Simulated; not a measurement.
Crystal: EuMo.

```
Eu Mo
1.0
     3.53145    0.00000    0.00000
     0.00000    3.53145    0.00000
     0.00000    0.00000    3.53145
Eu Mo
1 1
Direct
  0.50000 0.50000 0.50000
  0.00000 0.00000 0.00000
```

The cell was built by a generator and needn't be a form met in nature.

Alike in all runs: program unnamed; functional r2SCAN; potentials or basis built-in PAW; cutoff 500 eV (not typed: the program's choice for these potentials); k mesh 6 × 6 × 6; occupations fermi-dirac, width 0.05 eV.

Starts and where they ended:

```tsv
start	free energy over the lowest (meV/atom)	net moment (μB)	site or absolute moments (μB)	gap
collinear spin, random start of up to 3.35 μB	0.0	4.10	Eu +6.49; Mo -2.24	none (metal or under the smearing width)
collinear spin, antiferromagnetic start of up to 7 μB	0.0	4.10	Eu +6.49; Mo -2.24	none (metal or under the smearing width)
non-collinear spin, random start of up to 3.35 μB	90.7	8.98	absolute 8.98	none (metal or under the smearing width)
collinear spin, ferrimagnetic start of up to 7 μB	0.0	4.10	Eu +6.49; Mo -2.24	none (metal or under the smearing width)
```

The spin-polarised runs without a constraint all converged, yet they end up to 91 meV/atom apart: a converged run can sit in a state that isn't the lowest. A still lower state may exist.

Caveats: the magnetic or orbital state may not be the lowest; spin-orbit coupling is left out, which moves the levels of the heavy elements; without U or exact exchange the f levels are misplaced, which can close gaps and shift moments and volumes; the starting moments weren't kept (some runs).

Time and hardware: 4 timed runs behind this (r2SCAN single point; inputs of 2 atoms) took 7.8 s to 13 min of wall time each, on 2 threads of Arm Neoverse V2. Launch command: `dft run input.yaml --threads 2 --pin off --max-ram 5632MiB --backend cpu --events-out ev --progress --plain --runs-dir out`. The hosts were shared, and the program was a development build.
